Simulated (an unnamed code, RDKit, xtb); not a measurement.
# Si4H10SO: ranking a sample of isomers, part 2 of 2

Which of a sample of isomers of Si4H10SO is the most stable in the gas at 298.15 K, and what are its properties? The sample is small against all isomers, and the most stable one of this formula need not be in it.

xtb, the unnamed code and PySCF; isolated molecules. The steps go on from the part before.

## Step 9: Energies at the top level

Single points at CCSD(T)/def2-SVP + MP2/def2-TZVPP - MP2/def2-SVP on the refined geometries decide the order.

c169c, CCSD(T)/def2-SVP:

File input.yaml:

```yaml
crystal:
  periodic: [false, false, false]
  atoms:
    - {symbol: O, position_ang: [1.638733, 0.513192, 0.702133]}
    - {symbol: S, position_ang: [-0.315832, -1.352178, -0.975984]}
    - {symbol: Si, position_ang: [1.000681, 2.410033, -2.013321]}
    - {symbol: Si, position_ang: [2.138528, 1.950237, 0.004645]}
    - {symbol: Si, position_ang: [1.207039, -1.072984, 0.535197]}
    - {symbol: Si, position_ang: [-2.107296, -0.718006, 0.070619]}
    - {symbol: H, position_ang: [-0.476180, 2.441170, -1.803729]}
    - {symbol: H, position_ang: [1.440387, 3.758622, -2.488859]}
    - {symbol: H, position_ang: [1.330869, 1.406105, -3.065599]}
    - {symbol: H, position_ang: [3.609473, 1.885642, -0.253506]}
    - {symbol: H, position_ang: [1.886875, 3.038072, 0.993127]}
    - {symbol: H, position_ang: [2.359504, -1.883423, 0.061117]}
    - {symbol: H, position_ang: [0.709155, -1.542643, 1.853246]}
    - {symbol: H, position_ang: [-2.369801, -1.590222, 1.250209]}
    - {symbol: H, position_ang: [-2.001118, 0.695695, 0.529726]}
    - {symbol: H, position_ang: [-3.213830, -0.848216, -0.914349]}
basis:
  gaussian:
    orbitals: def2-SVP
correlation:
  method: ccsd_t
  frozen_orbitals: {Si: 5, S: 5, O: 1, H: 0}
```

On the command line:

```bash
$ dft run input.yaml --threads 4 --pin off --max-ram 7830MiB --events-out events.jsonl --progress --plain --runs-dir runs
```

Output, shortened:

```text
Warning: RAYON_NUM_THREADS=4 ignored (pool sized by the plan → 4); use --threads N
Functional definition: HF
  name "HF"
[...]
1467 factors; integrals over basis functions are off by at most 1.2e-3 eV
[...]
mean field -44450.55576611 eV, -1633.5277947358 hartree, gradient 2.7e-6 eV, S^2 0.000000; 0 other end points of the search recorded, 0 dependent functions left out
26 core orbitals not correlated: weight in the atoms' cores, before any rotation towards them, 1.000 or more for the frozen orbitals, at most 0.000 for the correlated occupied ones
reference -44450.55576611 eV, -1633.5277947358 hartree; 19, 19 occupied and 109, 109 virtual orbitals, 1467 factors
second order -19.26106364 eV of doubles, -0.00000000 eV of singles
cycle   1  -20.94931198 eV  change    -1.7e0 eV  update   1.2e-1
[...]
cycle   8  -21.81095239 eV  change    6.7e-6 eV  update   4.4e-5
perturbative correction -0.57350319 eV, -0.0210758534 hartree
Total energy: -44472.94022169 eV, -1634.3504083056 hartree
```

It took 25 s on 4 threads of Arm Neoverse V1, shared host; peak memory 1.1 GiB.

## Step 10: c169c at MP2/def2-TZVPP

input.yaml, as its differences from that of step 9:

```diff
@@ -21,5 +21,5 @@
   gaussian:
-    orbitals: def2-SVP
+    orbitals: def2-TZVPP
 correlation:
-  method: ccsd_t
+  method: mp2
   frozen_orbitals: {Si: 5, S: 5, O: 1, H: 0}
```

On the command line:

```bash
$ dft run input.yaml --threads 4 --pin off --max-ram 7830MiB --events-out events.jsonl --progress --plain --runs-dir runs
```

Output:

```text
Warning: RAYON_NUM_THREADS=4 ignored (pool sized by the plan → 4); use --threads N
[... 2 set-up lines as earlier in the session ...]
  exchange = exact_x
  correlation = 0
2168 factors; integrals over basis functions are off by at most 1.0e-3 eV
mean field evaluation 1: about -44463.4097 eV, gradient 4.0e1 eV
mean field evaluation 2: about -44463.8690 eV, gradient 4.1e1 eV
mean field evaluation 4: about -44468.2820 eV, gradient 5.0e0 eV
mean field evaluation 8: about -44468.3971 eV, gradient 3.1e-1 eV
mean field -44468.39772416 eV, -1634.1834746002 hartree, gradient 1.0e-5 eV, S^2 0.000000; 0 other end points of the search recorded, 0 dependent functions left out
26 core orbitals not correlated: weight in the atoms' cores, before any rotation towards them, 1.000 or more for the frozen orbitals, at most 0.000 for the correlated occupied ones
reference -44468.39772416 eV, -1634.1834746002 hartree; 19, 19 occupied and 336, 336 virtual orbitals, 2168 factors
second order -24.73988945 eV of doubles, -0.00000000 eV of singles
Total energy: -44493.13761360 eV, -1635.0926487680 hartree
```

Wall time 16 s (4 threads of Arm Neoverse V1, shared host); peak memory 1.4 GiB.

## Step 11: c668c at CCSD(T)/def2-SVP

File input.yaml:

```yaml
crystal:
  periodic: [false, false, false]
  atoms:
    - symbol: O
      position_ang: [-1.131155, -1.591911, -0.872683]
    - symbol: S
      position_ang: [2.660508, -0.800751, 0.413179]
    - symbol: Si
      position_ang: [-1.957036, -2.199800, -2.184278]
    - symbol: Si
      position_ang: [-1.006989, -1.497896, 0.789220]
    - symbol: Si
      position_ang: [0.803495, -0.070047, 1.275699]
    - symbol: Si
      position_ang: [2.279644, -0.690511, -1.720069]
    - symbol: H
      position_ang: [-1.359031, -1.622441, -3.417686]
    - symbol: H
      position_ang: [-1.847844, -3.687078, -2.223590]
    - symbol: H
      position_ang: [-3.398287, -1.821089, -2.104972]
    - symbol: H
      position_ang: [-2.281359, -0.967518, 1.368597]
    - symbol: H
      position_ang: [-0.768346, -2.855934, 1.365909]
    - symbol: H
      position_ang: [1.055490, -0.038034, 2.745902]
    - symbol: H
      position_ang: [0.514554, 1.318917, 0.806619]
    - symbol: H
      position_ang: [1.672262, -1.943230, -2.246761]
    - symbol: H
      position_ang: [3.610376, -0.496774, -2.358340]
    - symbol: H
      position_ang: [1.391591, 0.463480, -2.035002]
basis:
  gaussian: {orbitals: def2-SVP}
correlation: {method: ccsd_t, frozen_orbitals: {Si: 5, S: 5, O: 1, H: 0}}
```

On the command line:

```bash
$ dft run input.yaml --threads 4 --pin off --max-ram 7830MiB --events-out events.jsonl --progress --plain --runs-dir runs
```

Output, shortened:

```text
Warning: RAYON_NUM_THREADS=4 ignored (pool sized by the plan → 4); use --threads N
[... 2 set-up lines as earlier in the session ...]
[...]
1464 factors; integrals over basis functions are off by at most 1.2e-3 eV
[...]
mean field -44450.42690853 eV, -1633.5230593071 hartree, gradient 1.6e-6 eV, S^2 0.000000; 0 other end points of the search recorded, 0 dependent functions left out
26 core orbitals not correlated: weight in the atoms' cores, before any rotation towards them, 1.000 or more for the frozen orbitals, at most 0.000 for the correlated occupied ones
reference -44450.42690853 eV, -1633.5230593071 hartree; 19, 19 occupied and 109, 109 virtual orbitals, 1464 factors
second order -19.24487107 eV of doubles, -0.00000000 eV of singles
cycle   1  -20.93265285 eV  change    -1.7e0 eV  update   1.2e-1
[...]
cycle   9  -21.79319478 eV  change   -2.3e-5 eV  update   1.8e-5
perturbative correction -0.57149981 eV, -0.0210022307 hartree
Total energy: -44472.79160313 eV, -1634.3449466741 hartree
```

Wall time 26 s (4 threads of Arm Neoverse V1, shared host); peak memory 1.1 GiB.

## Step 12: Free energies and the winner

Energies in kcal/mol from c169c; G adds the thermal terms to the CCSD(T)/def2-SVP + MP2/def2-TZVPP - MP2/def2-SVP energy. The columns left of the relaxed level are at the tight-binding geometries.

```
label                         SMILES     spin  GFN2-xTB  HF/STO-3G  r2SCAN-D4/def2-SVP  B3LYP/def2-SVP  HF/def2-SVP  MP2/def2-SVP  CCSD(T)/def2-SVP + MP2/def2-TZVPP - MP2/def2-SVP     G  share at equilibrium     T1
c169c     [SiH3][SiH2]O[SiH2]S[SiH3]  singlet       0.0        0.0                 0.0             0.0          0.0           0.0                                               0.0   0.0                99.2 %  0.012
c668c     [SiH3]O[SiH2][SiH2]S[SiH3]  singlet      -0.5        4.6                 5.0             3.7          3.0           3.3                                               3.6   2.8                 0.8 %  0.012
c192b  [SiH3]O[Si@@H](S)[SiH2][SiH3]  singlet      27.9       11.1                13.5            11.2         14.0          12.5                                              12.5  10.7               < 0.1 %  0.012
c626a     [SiH3][SiH2][SiH2]O[SiH2]S  singlet      28.9        8.7                11.1            10.6         13.6          12.3                                              12.4  11.3               < 0.1 %  0.012
```

Lowest found: c169c, `[SiH3][SiH2]O[SiH2]S[SiH3]`, a singlet. Bond lengths: O1–Si4 1.674 Å, Si3–Si4 2.362 Å, O1–Si5 1.652 Å, S2–Si5 2.164 Å, S2–Si6 2.170 Å, Si3–H7 1.492 Å, Si3–H8 1.496 Å, Si3–H9 1.491 Å, Si4–H10 1.495 Å, Si4–H11 1.491 Å, Si5–H12 1.487 Å, Si5–H13 1.485 Å, Si6–H14 1.490 Å, Si6–H15 1.490 Å, Si6–H16 1.487 Å. Some angles: O1–Si4–Si3 112.3°, Si4–O1–Si5 149.3°, O1–Si5–S2 112.2°, Si5–S2–Si6 101.9°, O1–Si4–H10 109.2°, O1–Si4–H11 107.4°, Si3–Si4–H10 109.6°, Si3–Si4–H11 110.1°, Si4–Si3–H7 111.2°, Si4–Si3–H8 107.8°.

```xyz
16

O     1.6387    0.5132    0.7021
S    -0.3158   -1.3522   -0.9760
Si    1.0007    2.4100   -2.0133
Si    2.1385    1.9502    0.0046
Si    1.2070   -1.0730    0.5352
Si   -2.1073   -0.7180    0.0706
H    -0.4762    2.4412   -1.8037
H     1.4404    3.7586   -2.4889
H     1.3309    1.4061   -3.0656
H     3.6095    1.8856   -0.2535
H     1.8869    3.0381    0.9931
H     2.3595   -1.8834    0.0611
H     0.7092   -1.5426    1.8532
H    -2.3698   -1.5902    1.2502
H    -2.0011    0.6957    0.5297
H    -3.2138   -0.8482   -0.9143
```

## Step 13: What came out

What follows sums up all 2 parts.

| quantity | value |
| --- | --- |
| lowest structure found | [SiH3][SiH2]O[SiH2]S[SiH3], singlet |
| next finalist | [SiH3]O[SiH2][SiH2]S[SiH3], singlet, 2.8 kcal/mol higher in G |
| share at equilibrium, among the finalists | 99.2 % |
| funnel | 16 starts, 16 minima at GFN2-xTB, 10 screening runs, 4 relaxed, 4 ranked |

**Reading.** `[SiH3][SiH2]O[SiH2]S[SiH3]` comes out lowest. The margin, 2.8 kcal/mol, is modest. HF/STO-3G, r2SCAN-D4/def2-SVP, B3LYP/def2-SVP, HF/def2-SVP and MP2/def2-SVP already put its bonding pattern lowest among the structures in one piece; GFN2-xTB favours the singlet [SiH3]O[SiH2][SiH2]S[SiH3] (c668b, not a finalist). 5 minima inside the window were never screened. The search is not exhaustive (a finite list of starts, one conformer a finalist), so a lower isomer can't be ruled out. Only 4 drawn patterns were tried, so whole families of isomers are missing, and the result ranks this sample alone.
